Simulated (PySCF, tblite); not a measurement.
# C₂H₁₃BrSi₄: geometry, infrared bands and NMR shifts

Wanted: the infrared bands and NMR shifts of C₂H₁₃BrSi₄ (`CC[Si@H]([SiH2][SiH3])[SiH2]Br`), by calculation.

Computed with tblite 0.8.0 and PySCF 2.14.0, with density-fitted response routines of our own, on a single molecule in the gas phase. Atoms count from 0, in the outputs and in this text.

**1. Starting geometry**

20 atoms, charge 0, multiplicity 1; geometry from: force field or distance geometry start.

Bonds of the start (Å): C0–C1 1.54, C1–Si2 1.89, Si2–Si3 2.19, Si3–Si4 2.21, Si2–Si5 2.21, Si5–Br6 2.23, C0–H7 1.12, C0–H8 1.10, C0–H9 1.12, C1–H10 1.11, C1–H11 1.11, Si2–H12 1.47, Si3–H13 1.48, Si3–H14 1.48, Si4–H15 1.48, Si4–H16 1.49, Si4–H17 1.45, Si5–H18 1.48, Si5–H19 1.48.

**2. Relaxing the molecule with GFN2-xTB**

Job settings and geometry (Å):

```
{"job": {"kind": "relax", "xc": "GFN2-xTB", "basis": "xTB"}, "charge": 0, "multiplicity": 1}
C     -1.924100    -0.974800     0.700800
C     -2.150900    -0.104200    -0.553400
Si    -0.449500     0.633600    -0.907200
Si     0.994100    -1.012800    -0.925000
Si     2.854500    -0.664400     0.217600
Si    -0.054300     2.236200     0.555600
Br     1.139800     1.464900     2.279100
H     -1.242200    -0.457600     1.416100
H     -1.460100    -1.927200     0.393700
H     -2.928000    -1.103400     1.177600
H     -2.478200    -0.743800    -1.400000
H     -2.908100     0.673300    -0.328900
H     -0.554300     1.270600    -2.224300
H      1.387800    -1.243900    -2.332500
H      0.356800    -2.258700    -0.450900
H      3.649000     0.490400    -0.269400
H      3.735100    -1.840800    -0.009300
H      2.683800    -0.584900     1.659600
H      0.648100     3.350200    -0.118400
H     -1.304500     2.808200     1.116200
```

The run is started by

```sh
> OMP_NUM_THREADS=1 python probes_run.py task.json out
```

One launch serves the whole session: the jobs run in the order shown.

What it wrote:

```text
step      E/eV     max force
  0    -595.55583    2.372
  1    -595.83418    1.133
  2    -595.98738    0.753
  3    -596.07022    0.716
  4    -596.19290    0.628
  5    -596.28070    0.537
  6    -596.33272    0.403
  7    -596.36085    0.349
  8    -596.38243    0.328
  9    -596.40306    0.398
 10    -596.42333    0.340
 11    -596.43732    0.226
 12    -596.44522    0.225
 13    -596.45164    0.264
 14    -596.46013    0.291
 15    -596.47001    0.265
 16    -596.47880    0.207
 17    -596.48489    0.177
 18    -596.48885    0.176
 19    -596.49243    0.153
 20    -596.49699    0.196
 21    -596.50185    0.174
 22    -596.50649    0.210
 23    -596.51106    0.199
 24    -596.51522    0.160
 25    -596.51817    0.135
 26    -596.52002    0.086
 27    -596.52137    0.084
 28    -596.52317    0.140
 29    -596.52595    0.195
 30    -596.52898    0.173
 31    -596.53091    0.099
 32    -596.53183    0.067
 33    -596.53248    0.066
 34    -596.53339    0.103
 35    -596.53477    0.118
 36    -596.53641    0.109
 37    -596.53783    0.091
 38    -596.53882    0.082
 39    -596.53959    0.062
 40    -596.54034    0.058
 41    -596.54106    0.064
 42    -596.54172    0.056
 43    -596.54237    0.065
 44    -596.54316    0.066
 45    -596.54416    0.083
 46    -596.54520    0.097
 47    -596.54601    0.075
 48    -596.54650    0.054
 49    -596.54685    0.046
 50    -596.54732    0.068
 51    -596.54802    0.077
 52    -596.54890    0.072
 53    -596.54971    0.077
 54    -596.55028    0.055
 55    -596.55066    0.048
 56    -596.55103    0.054
 57    -596.55144    0.053
 58    -596.55201    0.045
 59    -596.55241    0.058
 60    -596.55316    0.076
 61    -596.55410    0.072
 62    -596.55515    0.064
 63    -596.55588    0.054
 64    -596.55630    0.053
 65    -596.55659    0.047
 66    -596.55695    0.045
 67    -596.55742    0.053
 68    -596.55793    0.064
 69    -596.55844    0.049
 70    -596.55894    0.042
 71    -596.55940    0.045
 72    -596.55990    0.058
 73    -596.56037    0.053
 74    -596.56074    0.061
 75    -596.56102    0.050
 76    -596.56123    0.035
 77    -596.56143    0.036
 78    -596.56167    0.048
 79    -596.56192    0.059
 80    -596.56223    0.048
 81    -596.56249    0.034
 82    -596.56268    0.029
 83    -596.56284    0.034
 84    -596.56303    0.040
 85    -596.56328    0.041
 86    -596.56354    0.043
 87    -596.56381    0.051
 88    -596.56407    0.050
 89    -596.56429    0.032
 90    -596.56443    0.024
 91    -596.56453    0.022
 92    -596.56465    0.033
 93    -596.56480    0.039
 94    -596.56499    0.034
 95    -596.56514    0.021
 96    -596.56524    0.020
 97    -596.56533    0.024
 98    -596.56542    0.028
 99    -596.56552    0.027
100    -596.56560    0.022
101    -596.56565    0.020
102    -596.56569    0.015
103    -596.56573    0.014
104    -596.56579    0.013
105    -596.56582    0.014
106    -596.56585    0.015
107    -596.56588    0.012
108    -596.56592    0.012
109    -596.56596    0.014
110    -596.56599    0.011
111    -596.56601    0.013
112    -596.56604    0.014
113    -596.56609    0.021
114    -596.56615    0.028
115    -596.56621    0.024
116    -596.56625    0.011
117    -596.56626    0.007
```

Along the way: (not every step is listed)

| step | energy from step 0 (eV) | largest force (eV/Å) |
| --- | --- | --- |
| 0 | 0.0000 | 2.3720 |
| 1 | -0.2783 | 1.1334 |
| 2 | -0.4316 | 0.7535 |
| 3 | -0.5144 | 0.7163 |
| 4 | -0.6371 | 0.6282 |
| 5 | -0.7249 | 0.5371 |
| 6 | -0.7769 | 0.4032 |
| 7 | -0.8050 | 0.3493 |
| 8 | -0.8266 | 0.3279 |
| 18 | -0.9330 | 0.1759 |
| 28 | -0.9673 | 0.1399 |
| 38 | -0.9830 | 0.0815 |
| 48 | -0.9907 | 0.0545 |
| 58 | -0.9962 | 0.0455 |
| 68 | -1.0021 | 0.0640 |
| 78 | -1.0058 | 0.0479 |
| 88 | -1.0082 | 0.0495 |
| 98 | -1.0096 | 0.0275 |
| 108 | -1.0101 | 0.0122 |
| 112 | -1.0102 | 0.0136 |
| 113 | -1.0103 | 0.0207 |
| 114 | -1.0103 | 0.0282 |
| 115 | -1.0104 | 0.0235 |
| 116 | -1.0104 | 0.0112 |
| 117 | -1.0104 | 0.0073 |

Distances of close pairs at the start and the end, largest changes first:

| bond | before (Å) | after (Å) | change (Å) |
| --- | --- | --- | --- |
| Si2–Si3 | 2.190 | 2.344 | +0.154 |
| Si2–Si5 | 2.206 | 2.327 | +0.122 |
| Si3–Si4 | 2.211 | 2.317 | +0.106 |
| C0–H9 | 1.119 | 1.089 | -0.030 |
| C1–Si2 | 1.888 | 1.917 | +0.029 |
| C0–H7 | 1.115 | 1.088 | -0.027 |
| Si4–H16 | 1.487 | 1.465 | -0.022 |
| Si5–H19 | 1.485 | 1.463 | -0.021 |

The final coordinates are the input of the step that follows.

**3. Infrared spectrum with GFN2-xTB**

Job settings and geometry (Å):

```
{"job": {"kind": "ir", "xc": "GFN2-xTB", "basis": "xTB"}, "charge": 0, "multiplicity": 1}
C     -2.160057    -0.835138     0.895428
C     -2.159340    -0.207020    -0.493125
Si    -0.468158     0.560725    -0.966035
Si     1.180218    -1.097358    -1.131247
Si     3.100644    -0.800978     0.131205
Si    -0.081876     2.329131     0.496885
Br     0.658639     1.542374     2.470857
H     -1.975412    -0.087570     1.664568
H     -1.389447    -1.599760     0.977340
H     -3.120465    -1.301823     1.109059
H     -2.415390    -0.970953    -1.229928
H     -2.950571     0.544327    -0.545027
H     -0.715935     1.256571    -2.250864
H      1.511793    -1.195389    -2.564486
H      0.532798    -2.390099    -0.845276
H      3.593885     0.568646    -0.053855
H      4.173000    -1.701047    -0.299468
H      2.868397    -1.015841     1.554936
H      1.003707     3.239173     0.133599
H     -1.191579     3.172709     0.942397
```

What it wrote:

```text
mode    cm-1     km/mol
  1     -17.6      0.09
  2      26.8      3.67
  3      43.6      0.60
  4      57.1      0.56
  5      73.0      6.08
  6      91.3      0.36
  7     105.7      0.22
  8     125.1      4.50
  9     159.1      2.72
 10     241.6      3.00
 11     289.0     19.77
 12     319.2      9.33
 13     331.4      3.58
 14     355.0     19.11
 15     382.5     13.90
 16     434.4     21.11
 17     449.8     18.73
 18     458.2      4.74
 19     505.0      0.24
 20     552.1    108.14
 21     569.6    436.73
 22     610.8     46.78
 23     620.0    119.69
 24     629.7    106.62
 25     695.2    385.89
 26     710.4    179.38
 27     732.8     76.79
 28     779.5    594.75
 29     801.3    181.97
 30     811.8    143.90
 31     820.6    229.98
 32     834.6    118.61
 33     969.4     10.62
 34    1018.5      4.41
 35    1075.1      5.85
 36    1237.3      2.68
 37    1279.6      3.51
 38    1425.6      2.60
 39    1486.5      1.07
 40    1507.4      5.64
 41    1517.3      4.31
 42    2076.1    292.33
 43    2141.9    341.19
 44    2146.0    164.20
 45    2214.3    285.49
 46    2235.4    492.24
 47    2238.7    202.04
 48    2261.0    184.16
 49    2300.1    247.86
 50    2953.0     33.10
 51    2971.8     14.83
 52    3014.7     55.70
 53    3021.5     34.90
 54    3031.5     19.51
```

Which atoms move in the most intense modes:

| cm⁻¹ | km/mol | atoms |
| --- | --- | --- |
| 570 | 436.7 | H12 47 %, H13 37 % |
| 695 | 385.9 | H18 21 %, C1 20 %, Si2 19 %, H19 16 % |
| 780 | 594.8 | H17 29 %, H15 24 %, H16 22 % |
| 2076 | 292.3 | H12 95 % |
| 2142 | 341.2 | H13 89 % |
| 2214 | 285.5 | H15 92 % |
| 2235 | 492.2 | H19 57 %, H18 28 % |
| 2300 | 247.9 | H17 96 % |

**4. Shielding tensors: PBE0/pcSseg-1**

Settings changed since step 3:

```diff
@@ -1,2 +1,2 @@
-{"job": {"kind": "ir", "xc": "GFN2-xTB", "basis": "xTB"}, "charge": 0, "multiplicity": 1}
+{"job": {"kind": "nmr", "xc": "PBE0", "basis": "pcSseg-1"}, "charge": 0, "multiplicity": 1}
 C     -2.160057    -0.835138     0.895428
```

Level: GIAO PBE0/pcSseg-1 NMR shielding, non-relativistic, gas phase.

What it wrote:

```text
coarse grid: 75480 points
cycle   1  E = -3814.9415861498  dE = -1.121e+00  |g| = 7.547e-01  |ddm| = 3.977e+00
cycle   2  E = -3814.9338846119  dE =  7.702e-03  |g| = 5.007e-01  |ddm| = 7.963e-01
cycle   3  E = -3814.9779659103  dE = -4.408e-02  |g| = 1.784e-01  |ddm| = 6.084e-01
cycle   4  E = -3814.9866496817  dE = -8.684e-03  |g| = 3.078e-02  |ddm| = 1.940e-01
cycle   5  E = -3814.9867750275  dE = -1.253e-04  |g| = 6.136e-03  |ddm| = 2.811e-02
cycle   6  E = -3814.9867842698  dE = -9.242e-06  |g| = 1.446e-03  |ddm| = 7.520e-03
final grid: 153032 points
cycle   7  E = -3814.9867211948  dE =  2.392e-08  |g| = 1.575e-03  |ddm| = 3.965e-03
cycle   8  E = -3814.9867209637  dE =  2.311e-07  |g| = 1.824e-03  |ddm| = 3.344e-03
cycle   9  E = -3814.9867217987  dE = -8.351e-07  |g| = 6.951e-05  |ddm| = 1.882e-03
cycle  10  E = -3814.9867218002  dE = -1.457e-09  |g| = 1.705e-05  |ddm| = 1.131e-04
cycle  11  E = -3814.9867218002  dE = -5.093e-11  |g| = 2.612e-06  |ddm| = 1.728e-05
converged SCF energy = -3814.9867218002

GIAO shielding tensors (ppm)
atom      isotropic    diamagn.    paramagn.     s11        s22        s33       span
  0 C      173.427     249.069     -75.642    166.266    170.731    183.285     17.019
  1 C      177.698     252.463     -74.765    175.483    177.086    180.525      5.042
  2 Si     423.350     881.877    -458.527    392.221    413.003    464.827     72.605
  3 Si     476.450     881.588    -405.139    459.105    477.936    492.309     33.204
  4 Si     462.484     879.774    -417.290    453.738    465.011    468.702     14.964
  5 Si     378.764     878.651    -499.887    315.874    383.416    437.000    121.125
  6 Br    2835.891    3127.279    -291.388   2709.222   2852.302   2946.148    236.926
  7 H       30.381      31.651      -1.269     24.437     30.544     36.163     11.726
  8 H       30.629      32.320      -1.691     26.451     30.622     34.812      8.361
  9 H       30.241      28.519       1.722     24.815     27.183     38.725     13.909
 10 H       30.648      31.310      -0.663     25.816     28.321     37.806     11.990
 11 H       30.511      30.791      -0.279     26.123     27.871     37.540     11.417
 12 H       27.570      30.436      -2.865     24.245     24.725     33.741      9.495
 13 H       28.099      29.638      -1.539     23.842     25.655     34.800     10.958
 14 H       28.214      30.312      -2.098     24.057     26.898     33.686      9.629
 15 H       28.116      29.263      -1.147     24.372     27.434     32.543      8.171
 16 H       28.075      28.325      -0.250     24.072     25.245     34.908     10.836
 17 H       27.913      29.446      -1.533     23.464     28.224     32.050      8.585
 18 H       26.306      28.636      -2.330     21.720     24.636     32.562     10.842
 19 H       26.118      28.447      -2.329     21.239     24.506     32.610     11.372
```

Wall time 91 s (1 thread of Arm Neoverse N1, shared host); peak memory 1.1 GiB.

Shifts follow as δ = σ(reference) − σ, with reference shieldings (ppm) from runs at the same level and on the same kind of geometry: ¹H TMS 31.72, ¹³C TMS 186.9, ²⁹Si TMS 349.2, ⁷⁹Br HBr 2622. The references are single molecules in the gas phase. Atoms listed in one row are averaged.

| atoms | environment | σ (ppm) | δ (ppm) | δ scaled to CDCl3 |
| --- | --- | --- | --- | --- |
| C0 | methyl carbon | 173.4 | 13.5 | 11.3 |
| C1 | sp3 CH2 bonded to Si | 177.7 | 9.2 | 7.1 |
| H19 | hydrogen on a silicon bonded to Br, Si | 26.12 | 5.60 | – |
| H18 | hydrogen on a silicon bonded to Br, Si | 26.31 | 5.41 | – |
| H12 | hydrogen on a silicon bonded to C, 2 Si | 27.57 | 4.15 | – |
| H15, H16, H17 | hydrogen on a silicon bonded to Si | 28.03 | 3.68 | – |
| H13 | hydrogen on a silicon bonded to 2 Si | 28.10 | 3.62 | – |
| H14 | hydrogen on a silicon bonded to 2 Si | 28.21 | 3.50 | – |
| H7, H8, H9 | hydrogen on a methyl carbon | 30.42 | 1.30 | 1.33 |
| H11 | hydrogen on an sp3 CH2 bonded to Si | 30.51 | 1.21 | 1.24 |
| H10 | hydrogen on an sp3 CH2 bonded to Si | 30.65 | 1.07 | 1.11 |
| Si5 | silicon bonded to Br, Si, 2 H | 378.8 | -29.6 | – |
| Si2 | silicon bonded to C, 2 Si, H | 423.4 | -74.2 | – |
| Si4 | silicon bonded to Si, 3 H | 462.5 | -113.3 | – |
| Si3 | silicon bonded to 2 Si, 2 H | 476.4 | -127.3 | – |
| Br6 | bromine bonded to Si | 2836 | -214 | – |

The scaled column applies a straight-line fit of computed shieldings to shifts measured in CDCl3, with any fitted terms for Cl, Br or S neighbours (root-mean-square error 0.16 ppm for H, 1.9 ppm for C).

The run also stored atomic charges by several schemes (e):

| atoms | Mulliken | IAO | Hirshfeld | ESP fit |
| --- | --- | --- | --- | --- |
| C0 | -0.29 | -0.41 | -0.12 | -0.03 |
| C1 | -0.54 | -0.50 | -0.15 | -0.19 |
| Si2 | 0.11 | 0.32 | 0.19 | 0.26 |
| Si3 | 0.01 | 0.14 | 0.15 | 0.05 |
| Si4 | 0.22 | 0.31 | 0.21 | 0.21 |
| Si5 | 0.45 | 0.42 | 0.23 | 0.22 |
| Br6 | -0.39 | -0.29 | -0.12 | -0.20 |

Mayer bond orders: C0–C1 1.04, C1–Si2 0.93, Si2–Si3 0.86, Si3–Si4 0.91, Si2–Si5 0.87, Si5–Br6 0.85.

**5. Summary of results**

```
                                                              quantity                                                     value
                             strongest single infrared mode (GFN2-xTB)                                      780 cm⁻¹, 595 km/mol
                                          zero-point energy (GFN2-xTB)                                             82.5 kcal/mol
                                ¹³C shifts against TMS (PBE0/pcSseg-1)                                             13.5, 9.2 ppm
¹H shifts against TMS (PBE0/pcSseg-1, means over atoms taken as alike)  5.60, 5.41, 4.15, 3.68, 3.62, 3.50, 1.30, 1.21, 1.07 ppm
                               ²⁹Si shifts against TMS (PBE0/pcSseg-1)                          -29.6, -74.2, -113.3, -127.3 ppm
                               ⁷⁹Br shifts against HBr (PBE0/pcSseg-1)                                                  -214 ppm
```

What this shows: Over 117 steps the energy fell by 1.010 eV; of the close pairs, Si2–Si3 changed most, 2.190 to 2.344 Å. The lowest mode is slightly imaginary (18i cm⁻¹), a soft motion within the noise of the Hessian, so the minimum is not strictly shown. The strongest single mode, at 780 cm⁻¹, has its largest shares on H17, H15 and H16 (the list is cut at 3 atoms). Unscaled tight-binding wavenumbers are off by several per cent, some by more. Its intensities can rank the bands wrongly. At PBE0/pcSseg-1: The largest span, 237 ppm, is at Br6, where the paramagnetic term is -291 ppm. Spin-orbit coupling is left out, which matters for shieldings and couplings at and beside the heavy atoms.
